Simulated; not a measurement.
# Be: a trial structure relaxed, part 2 of 4

Where does this trial cell of Be go when cell and atoms are let free?

DFT PBE, scalar-relativistic, plane waves, PAW. The steps go on from the part before.

## 4. Another rough relaxation

The last step of the unfinished run is taken as the new start.

Contents of input.yaml:

```yaml
crystal:
  lattice:
    - [2.0973682234, 0.0, 0.0]
    - [0.0, 2.0973682234, 0.0]
    - [0.0, 0.0, 29.09092224]
  atoms:
    - { symbol: Be, position: [0.5, 0.5, 0.357677754] }
    - { symbol: Be, position: [0.5, 0.5, 0.2266969818] }
    - { symbol: Be, position: [0.5, 0.5, 0.2921873679] }
  periodic: [true, true, false]
basis:
  ecutwfc: 420
kpoints:
  mp_grid: { grid: [8, 8, 1] }
hamiltonian:
  xc: pbe
scf:
  occupations: { method: gaussian, width: 0.1 }
  lower_state_search: "off"
output:
  forces: true
  stress: true
  eigenvalues: true
relax:
  adjacent_minimum: "off"
  f_tol: 0.04
  max_steps: 70
  cell: { stress_2d_tol: 0.16 }
```

Started as:

```bash
dft run input.yaml --threads 1 --pin off --max-ram 2560MiB --backend cpu --events-out ev --progress --plain --runs-dir out
```

Log:

```text
Warning: crystal.periodic: the lattice vector that does not repeat stood 0.000° off the slab's normal, 29.091 Å along it as the deck builds it. The run solves the slab on a vector along the normal, 31.421 Å long, with every atom where it was (on the deck's vector they left 25.28 Å outside them, and the widest stretch free of ions among them is 1.91 Å). A fractional position that the run reports is one of the run's cell, which starts as this one, and not of the deck's: it goes into a deck with that cell's vectors. The slab on that cell runs as it stands in a deck that lists each atom with its symbol and moment, types crystal.periodic and leaves out crystal.checkpoint, crystal.saddle_side, crystal.structure_sha256, crystal.space_group, crystal.setting, crystal.reduce_to_primitive, crystal.supercell, crystal.defects and each atom's wyckoff. Where those keys changed the vectors of the plane, lay the indices of each lattice_plane and lattice_line anew on these rows. Along the normal they count this vector already. An outside_sphere can name other atoms there (type this run's as sites). In the order of the run's atom list the slab is: crystal.lattice: [[2.0973682234, 0.0, 0.0], [0.0, 2.0973682234, 0.0], [0.0, 0.0, 31.42070291801071]]; position: [0.5000000000000001, 0.5000000000000001, 0.3311566821322602]; position: [0.5000000000000001, 0.5000000000000001, 0.20988786555141858]; position: [0.5000000000000001, 0.5000000000000001, 0.2705222738418394];
Warning: RAYON_NUM_THREADS=1 ignored (pool sized by the plan → 1); use --threads N
crystal.periodic: the lattice vector that does not repeat stood 0.000° off the slab's normal, 29.091 Å along it as the deck builds it. The run solves the slab on a vector along the normal, 31.421 Å long, with every atom where it was (on the deck's vector they left 25.28 Å outside them, and the widest stretch free of ions among them is 1.91 Å). A fractional position that the run reports is one of the run's cell, which starts as this one, and not of the deck's: it goes into a deck with that cell's vectors. The slab on that cell runs as it stands in a deck that lists each atom with its symbol and moment, types crystal.periodic and leaves out crystal.checkpoint, crystal.saddle_side, crystal.structure_sha256, crystal.space_group, crystal.setting, crystal.reduce_to_primitive, crystal.supercell, crystal.defects and each atom's wyckoff. Where those keys changed the vectors of the plane, lay the indices of each lattice_plane and lattice_line anew on these rows. Along the normal they count this vector already. An outside_sphere can name other atoms there (type this run's as sites). In the order of the run's atom list the slab is: crystal.lattice: [[2.0973682234, 0.0, 0.0], [0.0, 2.0973682234, 0.0], [0.0, 0.0, 31.42070291801071]]; position: [0.5000000000000001, 0.5000000000000001, 0.3311566821322602]; position: [0.5000000000000001, 0.5000000000000001, 0.20988786555141858]; position: [0.5000000000000001, 0.5000000000000001, 0.2705222738418394];
Engine: dft, x86_64-unknown-linux-gnu
Pseudopotentials: kind: paw
Pseudopotential: Be, paw, valence charge 2, recommended cutoff 420 eV (normal), Be.paw
Functional definition: PBE
  parameter kappa = 0.804
  parameter beta = 0.06672455060314922
  exchange = pbe_x(kappa = kappa, mu = beta*pi^2/3)
  correlation = pbe_c(beta = beta)
Crystal: 3 atoms, lattice volume = 138.218 Å³
Basis set: ecut = 420 eV, 2725 PW (Γ), exchange–correlation on 30×30×432 points (8 copies of the dense FFT grid, shifted against one another)
Bands: 7, of which v1, the nominal top of the filled ones, is band 3 counted from 1 (2 counted from 0)
Symmetry: 16 space group operations
Space group: P4/mmm (ITA 123), of the structure as read, at distance tolerance 5.2e-5 Å
k-points: 15 of 64
Non-local potential: Be, projectors of the file, l = 0: 2, l = 1: 2, l = 2: 1
PAW form: soft (Blöchl's): semilocal exchange-correlation on the pseudo side does not see the compensation charge
PAW one-centre angular grid: Be, 110 points (default); XC on 64 Gauss nodes
Initial density: superposition of atomic densities (neutral atoms: chi_scale 0, normalization atom), corrected by the library's trained network
Initial wavefunctions: pseudopotential atomic-orbital guess
Functional: x = pbe(κ = 0.804, μ = 0.2195149727645171), c = pbe(β = 0.06672455060314922)
SCF iter   1: F=—  HF=-274.689487 eV  |F-HF|=—  |Δ(HF+E_count)|=         —  Δρ=2.19e-3  dr2=5.31e-2  ethr=1.77e-3  ⟨swp⟩=11.7  Hψ=1800  notcnv=0
preconditioner: auto → LDOS  [insulator: Δε(μ)=0.351 eV  Ē_g=7.553 eV  σ=0.100 eV  W_gap=0.99  n_scr=16 (ndim 8)  ℏωp=7.7 eV  f_vac=0.724  D(μ)=0.06/eV (n_scr^D=2)  ε∞_Penn≈2.0  β→1.0]
SCF iter   2: F=—  HF=-274.684812 eV  |F-HF|=—  |Δ(HF+E_count)|=   4.67e-3  Δρ=1.88e-3  dr2=3.47e-2  ethr=8.84e-4  ⟨swp⟩=3.0  Hψ=307  notcnv=0  defer=6
SCF iter   3: F=—  HF=-274.680534 eV  |F-HF|=—  |Δ(HF+E_count)|=   4.28e-3  Δρ=2.73e-4  dr2=7.15e-4  ethr=5.78e-4  ⟨swp⟩=2.1  Hψ=161  notcnv=0  defer=4
SCF iter   4: F=—  HF=-274.680527 eV  |F-HF|=—  |Δ(HF+E_count)|=   7.59e-6  Δρ=6.04e-5  dr2=1.69e-5  ethr=1.19e-5  ⟨swp⟩=2.7  Hψ=163  notcnv=0  defer=6
SCF iter   5: F=—  HF=-274.680580 eV  |F-HF|=—  |Δ(HF+E_count)|=   5.35e-5  Δρ=1.39e-5  dr2=8.00e-7  ethr=2.82e-7  ⟨swp⟩=2.9  Hψ=179  notcnv=0  defer=6
iter 6 did not close the SCF: its close was put off until two iterations running show no level that it waits for move by more than its bar (scf_convergence_deferred on its scf_iter line)
SCF iter   6: F=-274.680581 eV  HF=-274.680580 eV  |F-HF|=9.12e-8  |Δ(HF+E_count)|=   4.15e-7  Δρ=2.30e-6  dr2=9.85e-9  ethr=1.67e-9  ⟨swp⟩=12.1  Hψ=904  notcnv=0
iter 7 did not close the SCF: its close was put off until two iterations running show no level that it waits for move by more than its bar (scf_convergence_deferred on its scf_iter line)
SCF iter   7: F=-274.680581 eV  HF=-274.680581 eV  |F-HF|=4.90e-9  |Δ(HF+E_count)|=   9.13e-8  Δρ=4.15e-7  dr2=6.49e-10  ethr=1.64e-10  ⟨swp⟩=3.5  Hψ=424  notcnv=0
SCF iter   8: F=-274.680581 eV  HF=-274.680581 eV  |F-HF|=7.17e-10  |Δ(HF+E_count)|=   4.52e-9  Δρ=1.18e-7  dr2=9.60e-11  ethr=1.08e-11  ⟨swp⟩=2.4  Hψ=357  notcnv=0
SCF 1 converged in 8 iterations: F = -274.680581 eV  dr2 = 9.60e-11
relax step   1: F+E_penalty+E_count = -274.68058053 eV  Δ(F+E_penalty+E_count) = +0.000e0 eV  max|allowed force component| = 1.760e0 eV/Å  Δτ_max = 0.0000 Å  P = -2.348 N/m  Ω = 138.218 Å³  fix = [c, alpha, beta]  reactions: c -0.000 N/m  (8 SCF iters, dr2 threshold 1.00e-7 eV, accepted)
Crystal: 3 atoms, lattice volume = 136.254 Å³
Basis set: ecut = 420 eV, 2677 PW (Γ), exchange–correlation on 30×30×432 points (8 copies of the dense FFT grid, shifted against one another)
Initial density: handed on by an earlier stage of this run
Initial wavefunctions: those handed on with the density
iter 1 solved again at ethr=2.38e-3 eV; its pass at ethr=3.10e-3 eV (dr2=1.43e-1 eV) is discarded
SCF iter   1: F=—  HF=-275.051112 eV  |F-HF|=—  |Δ(HF+E_count)|=         —  Δρ=6.17e-3  dr2=1.47e-1  ethr=2.38e-3  ⟨swp⟩=1.0  Hψ=1623  notcnv=0
preconditioner: auto → LDOS  [metal: Δε(μ)=0.043 eV  Ē_g=7.449 eV  σ=0.100 eV  W_gap=0.23  n_scr=16 (ndim 8)  ℏωp=7.8 eV  f_vac=0.704  D(μ)=1.15/eV (n_scr^D=12)  β→1.0]
SCF iter   2: F=—  HF=-275.031553 eV  |F-HF|=—  |Δ(HF+E_count)|=   1.96e-2  Δρ=2.94e-3  dr2=6.91e-2  ethr=2.38e-3  ⟨swp⟩=2.5  Hψ=189  notcnv=0
SCF iter   3: F=—  HF=-275.022136 eV  |F-HF|=—  |Δ(HF+E_count)|=   9.42e-3  Δρ=6.74e-4  dr2=4.26e-3  ethr=1.15e-3  ⟨swp⟩=2.7  Hψ=262  notcnv=0
SCF iter   4: F=—  HF=-275.021575 eV  |F-HF|=—  |Δ(HF+E_count)|=   5.60e-4  Δρ=2.39e-4  dr2=3.03e-4  ethr=7.10e-5  ⟨swp⟩=2.0  Hψ=160  notcnv=0
SCF iter   5: F=—  HF=-275.021591 eV  |F-HF|=—  |Δ(HF+E_count)|=   1.55e-5  Δρ=5.53e-5  dr2=5.73e-6  ethr=5.05e-6  ⟨swp⟩=2.4  Hψ=154  notcnv=0
SCF iter   6: F=—  HF=-275.021705 eV  |F-HF|=—  |Δ(HF+E_count)|=   1.14e-4  Δρ=1.49e-5  dr2=1.89e-6  ethr=9.54e-8  ⟨swp⟩=3.1  Hψ=192  notcnv=0
iter 7 did not close the SCF: its close was put off until two iterations running show no level that it waits for move by more than its bar (scf_convergence_deferred on its scf_iter line)
SCF iter   7: F=-275.021705 eV  HF=-275.021705 eV  |F-HF|=4.89e-8  |Δ(HF+E_count)|=   4.52e-7  Δρ=3.29e-6  dr2=9.54e-8  ethr=5.00e-9  ⟨swp⟩=9.0  Hψ=824  notcnv=0
SCF iter   8: F=-275.021705 eV  HF=-275.021705 eV  |F-HF|=6.71e-10  |Δ(HF+E_count)|=   1.68e-8  Δρ=3.37e-7  dr2=9.23e-10  ethr=1.59e-9  ⟨swp⟩=3.9  Hψ=420  notcnv=0
SCF 2 converged in 8 iterations: F = -275.021705 eV  dr2 = 9.23e-10
relax step   2: F+E_penalty+E_count = -275.02170540 eV  Δ(F+E_penalty+E_count) = -3.411e-1 eV  max|allowed force component| = 7.154e-1 eV/Å  Δτ_max = 0.1469 Å  P = -0.703 N/m  Ω = 136.254 Å³  energy of the carried Pulay correction = +8.106e-5 eV  fix = [c, alpha, beta]  reactions: c -0.000 N/m  (8 SCF iters, dr2 threshold 3.00e-7 eV, accepted)
Crystal: 3 atoms, lattice volume = 135.224 Å³
SCF iter   1: F=—  HF=-275.172572 eV  |F-HF|=—  |Δ(HF+E_count)|=         —  Δρ=6.30e-3  dr2=2.19e-1  ethr=3.10e-3  ⟨swp⟩=9.8  Hψ=1342  notcnv=0
preconditioner: auto → LDOS  [metal: Δε(μ)=0.105 eV  Ē_g=7.388 eV  σ=0.100 eV  W_gap=0.45  n_scr=16 (ndim 8)  ℏωp=7.8 eV  f_vac=0.703  D(μ)=2.06/eV (n_scr^D=16)  β→1.0]
SCF iter   2: F=—  HF=-275.137830 eV  |F-HF|=—  |Δ(HF+E_count)|=   3.47e-2  Δρ=3.38e-3  dr2=2.65e-2  ethr=3.10e-3  ⟨swp⟩=2.1  Hψ=268  notcnv=0  defer=2
SCF iter   3: F=—  HF=-275.137379 eV  |F-HF|=—  |Δ(HF+E_count)|=   4.52e-4  Δρ=1.39e-3  dr2=1.73e-2  ethr=4.42e-4  ⟨swp⟩=2.5  Hψ=167  notcnv=0  defer=3
SCF iter   4: F=—  HF=-275.135844 eV  |F-HF|=—  |Δ(HF+E_count)|=   1.53e-3  Δρ=8.04e-4  dr2=6.36e-3  ethr=2.89e-4  ⟨swp⟩=1.4  Hψ=121  notcnv=0  defer=3
SCF iter   5: F=—  HF=-275.135090 eV  |F-HF|=—  |Δ(HF+E_count)|=   7.54e-4  Δρ=1.63e-4  dr2=2.43e-4  ethr=1.06e-4  ⟨swp⟩=2.0  Hψ=141  notcnv=0  defer=3
SCF iter   6: F=—  HF=-275.135222 eV  |F-HF|=—  |Δ(HF+E_count)|=   1.33e-4  Δρ=3.16e-5  dr2=3.89e-6  ethr=4.04e-6  ⟨swp⟩=2.3  Hψ=175  notcnv=0  defer=3
iter 7 did not close the SCF: its close was put off until two iterations running show no level that it waits for move by more than its bar (scf_convergence_deferred on its scf_iter line)
SCF iter   7: F=-275.135225 eV  HF=-275.135224 eV  |F-HF|=1.33e-7  |Δ(HF+E_count)|=   1.90e-6  Δρ=5.66e-6  dr2=3.31e-8  ethr=5.00e-9  ⟨swp⟩=9.6  Hψ=910  notcnv=0
iter 8 did not close the SCF: its close was put off until two iterations running show no level that it waits for move by more than its bar (scf_convergence_deferred on its scf_iter line)
SCF iter   8: F=-275.135225 eV  HF=-275.135225 eV  |F-HF|=9.83e-9  |Δ(HF+E_count)|=   1.32e-7  Δρ=1.09e-6  dr2=2.44e-9  ethr=5.51e-10  ⟨swp⟩=3.5  Hψ=434  notcnv=0
SCF iter   9: F=-275.135225 eV  HF=-275.135225 eV  |F-HF|=1.56e-9  |Δ(HF+E_count)|=   9.71e-9  Δρ=2.05e-7  dr2=4.03e-11  ethr=4.07e-11  ⟨swp⟩=2.5  Hψ=382  notcnv=0
SCF 3 converged in 9 iterations: F = -275.135225 eV  dr2 = 4.03e-11
relax step   3: F+E_penalty+E_count = -275.13522452 eV  Δ(F+E_penalty+E_count) = -1.135e-1 eV  max|allowed force component| = 5.642e-1 eV/Å  Δτ_max = 0.1002 Å  P = -2.818 N/m  Ω = 135.224 Å³  energy of the carried Pulay correction = +1.240e-4 eV  fix = [c, alpha, beta]  reactions: c -0.000 N/m  (9 SCF iters, dr2 threshold 3.00e-7 eV, accepted)
[... 15 lines left out ...]
relax step   4: F+E_penalty+E_count = -275.32644951 eV  Δ(F+E_penalty+E_count) = -1.912e-1 eV  max|allowed force component| = 2.908e-1 eV/Å  Δτ_max = 0.1933 Å  P = -1.619 N/m  Ω = 130.646 Å³  energy of the carried Pulay correction = +3.190e-4 eV  fix = [c, alpha, beta]  reactions: c -0.000 N/m  (9 SCF iters, dr2 threshold 3.00e-7 eV, accepted)
[... 14 lines left out ...]
relax step   5: F+E_penalty+E_count = -275.36166186 eV  Δ(F+E_penalty+E_count) = -3.521e-2 eV  max|allowed force component| = 9.096e-3 eV/Å  Δτ_max = 0.1950 Å  P = +1.982 N/m  Ω = 126.025 Å³  energy of the carried Pulay correction = +5.227e-4 eV  fix = [c, alpha, beta]  reactions: c +0.000 N/m  (8 SCF iters, dr2 threshold 3.00e-7 eV, accepted)
[... 11 lines left out ...]
relax step   6: F+E_penalty+E_count = -275.36336759 eV  Δ(F+E_penalty+E_count) = -1.706e-3 eV  max|allowed force component| = 3.832e-2 eV/Å  Δτ_max = 0.0150 Å  P = +1.005 N/m  Ω = 126.864 Å³  energy of the carried Pulay correction = +4.852e-4 eV  fix = [c, alpha, beta]  reactions: c +0.000 N/m  (6 SCF iters, dr2 threshold 3.00e-7 eV, accepted)
[... 11 lines left out ...]
relax step   7: F+E_penalty+E_count = -275.36554476 eV  Δ(F+E_penalty+E_count) = -2.177e-3 eV  max|allowed force component| = 2.844e-3 eV/Å  Δτ_max = 0.0306 Å  P = +0.049 N/m  Ω = 127.967 Å³  energy of the carried Pulay correction = +4.362e-4 eV  fix = [c, alpha, beta]  reactions: c +0.000 N/m  (6 SCF iters, dr2 threshold 3.00e-7 eV, accepted)
Initial wavefunctions: pseudopotential atomic-orbital guess (no wavefunctions were taken with the density)
iter 1 solved again at ethr=2.78e-6 eV; its pass at ethr=3.10e-3 eV (dr2=1.67e-4 eV) is discarded
SCF iter   1: F=—  HF=-275.365076 eV  |F-HF|=—  |Δ(HF+E_count)|=         —  Δρ=2.03e-5  dr2=5.53e-8  ethr=2.78e-6  ⟨swp⟩=3.9  Hψ=2009  notcnv=0
eigensolver tolerance schedule: the retry pair's looser diagonalisation over-reported the residual by 3009.19 of it (diagonalisation noise at an unbounded share of the residual, at the tolerance the schedule requests for it); recorded, not acted on — ethr = c·dr2/N_el stays at c = 1.0e-1
preconditioner: auto → LDOS  [insulator: Δε(μ)=0.256 eV  Ē_g=7.393 eV  σ=0.100 eV  W_gap=0.75  n_scr=16 (ndim 8)  ℏωp=8.0 eV  f_vac=0.681  D(μ)=0.58/eV (n_scr^D=8)  ε∞_Penn≈2.2  β→1.0]
SCF iter   2: F=—  HF=-275.365272 eV  |F-HF|=—  |Δ(HF+E_count)|=   1.96e-4  Δρ=1.21e-6  dr2=1.94e-9  ethr=9.22e-10  ⟨swp⟩=4.3  Hψ=231  notcnv=0
SCF iter   3: F=—  HF=-275.365272 eV  |F-HF|=—  |Δ(HF+E_count)|=   4.06e-9  Δρ=1.98e-7  dr2=1.73e-10  ethr=2.68e-12  ⟨swp⟩=9.9  Hψ=769  notcnv=0
SCF iter   4: F=-275.365272 eV  HF=-275.365272 eV  |F-HF|=3.06e-10  |Δ(HF+E_count)|=  5.88e-10  Δρ=8.68e-8  dr2=4.20e-11  ethr=2.68e-12  ⟨swp⟩=5.5  Hψ=387  notcnv=0
SCF 8 converged in 4 iterations: F = -275.365272 eV  dr2 = 4.20e-11
relax step   8: F+E_penalty+E_count = -275.36527236 eV  Δ(F+E_penalty+E_count) = +2.724e-4 eV  max|allowed force component| = 2.853e-3 eV/Å  Δτ_max = 0.0000 Å  P = +0.036 N/m  Ω = 127.967 Å³  fix = [c, alpha, beta]  reactions: c +0.000 N/m  stress off target by 3.56e-2 N/m on what of the cell is left free  SCF on the basis re-selected at this cell (its energy is not comparable with the rows above)  (4 SCF iters)
basis re-selected at this cell: Δ(F+E_penalty+E_count) = +2.724e-4 eV, ΔP = -0.013 N/m vs the last step (what re-selecting the basis moved, of the pressure what is left beyond the Pulay correction that the steps carried, after the strain that the cell walked since its last selection, with what the two solves' SCF thresholds leave and, on support functions, any second-order correction that the steps lacked; it is no measure of the basis error at this ecutwfc). This SCF's stress stands 3.56e-2 N/m from its target on what of the cell is left free (relax.cell.stress_2d_tol is 1.60e-1 N/m) and its largest allowed force component is 2.85e-3 eV/Å (relax.f_tol is 4.00e-2 eV/Å): within both
SCF converged after 4 iterations
Free energy (F): -275.365272 eV
Harris-Foulkes:  -275.365272 eV  (|F-HF|=3.06e-10)
Internal energy: -275.362395 eV  (E = F + TS)
E sigma→0 (E₀):  -275.363834 eV
Entropy (-TS):   -0.002877 eV (-0.959 meV/atom)
Fermi energy:    -4.334941 eV
--- Per-component energies (eV) ---
  E_band       = -49.182668
  E_kinetic    = 55.746108
  E_local      = -4296.584633  (includes V_loc(G=0)·N_el)
  E_nonlocal   = 15.167851
  E_hartree    = 2119.306319
  E_xc         = -55.748898
  E_vxc        = -57.656352  (∫ρ·V_xc dr)
  E_paw        = -178.875097  (= ΣΔE_a)
  E_vpaw       = -4.468514  (= ΣTr[D̂ρ^β])
  E_aug_tail   = -0.000002  (compensation charges beyond the density's cutoff)
  E_ewald      = 2065.625958
  E_smearing   = -0.002877  (= −TS)
  E_closure    = 0.000000  (closes the sum)
  Σ components = -275.365272   (vs F -275.365272, Δ=0.00e0)
--- Forces (eV/Å), atoms counted from 1 ---
  atom   1  Be     0.00000000     0.00000000    -0.00285335
  atom   2  Be     0.00000000     0.00000000     0.00285335
  atom   3  Be     0.00000000     0.00000000     0.00000000
  max |Σ_I F_I| component: 1.97e-31 eV/Å
--- 2D stress c σ (N/m, compression-positive) ---
        0.035635       0.000000      -0.000000
        0.000000       0.035635       0.000000
       -0.000000       0.000000       0.000000
  P = ½ c Tr σ = 0.0356 N/m
--- Band table (eV; the first three rows and the last of 15) ---
  k-point 0: bands = ["-13.5113", "-12.1810", "-10.1165", "-7.9900", "-4.7612", "-1.5838", "-0.2595"]
  k-point 1: bands = ["-13.0747", "-11.7442", "-9.7388", "-7.4652", "-4.2875", "-1.1053", "0.3013"]
  k-point 2: bands = ["-11.7908", "-10.4716", "-8.6610", "-5.9178", "-2.9249", "0.1613", "1.8188"]
  k-point 14: bands = ["-1.8069", "-1.8069", "-0.8265", "-0.8265", "-0.1328", "-0.1328", "4.3725"]
--- Relaxed structure (7 steps of the walk, 7 accepted, 1 SCFs on fresh bases) ---
  F+E_penalty+E_count = -275.36527236 eV   max|allowed force component| = 2.853e-3 eV/Å   (the final SCF, on the basis selected at the relaxed cell)
  cell:  # Å, volume = 127.9672 Å³
    - [2.018093954588006, 7.812560882074025e-34, 2.23563893927057e-114]
    - [7.812560882074025e-34, 2.018093954588006, -9.144291932699862e-113]
    - [3.349213846144951e-113, -1.3699076633627822e-111, 31.42070291801071]
  atoms:
    - { symbol: Be, position: [0.5000000000000001, 0.5000000000000001, 0.35187323886627786] }
    - { symbol: Be, position: [0.5000000000000001, 0.5000000000000001, 0.1891713088174009] }
    - { symbol: Be, position: [0.5000000000000001, 0.5000000000000001, 0.2705222738418394] }
```

Run time: 21 s. Hardware: 1 thread of Intel Xeon at 2.70GHz, shared host; peak memory 0.37 GiB.

The steps of the relaxation:

```
step  energy from step 1 (eV/cell)  largest force component (eV/Å)  area (Å²)
   1                        0.0000                          1.7604      4.399
   2                       -0.3411                          0.7154      4.336
   3                       -0.4546                          0.5642      4.304
   4                       -0.6459                          0.2908      4.158
   5                       -0.6811                          0.0091      4.011
   6                       -0.6828                          0.0383      4.038
   7                       -0.6850                          0.0028      4.073
   8                       -0.6847                          0.0029      4.073
```

Step 1 is the start. The plane-wave basis is chosen anew at step 8, where the geometry repeats and the energy can jump. The program itself set the box along c to 31.4 Å, to cut off the images.

```
                                                 before            after
                                 a (Å)            2.097            2.018
                                 b (Å)            2.097            2.018
                                 γ (°)             90.0             90.0
                        area (Å²/atom)             1.47             1.36
thickness between outermost nuclei (Å)             3.81             5.11
                 shortest distance (Å)            1.905            2.018
                           layer group  p4/mmm (No. 61)  p4/mmm (No. 61)
```

(Continued in part 3 of 4.)
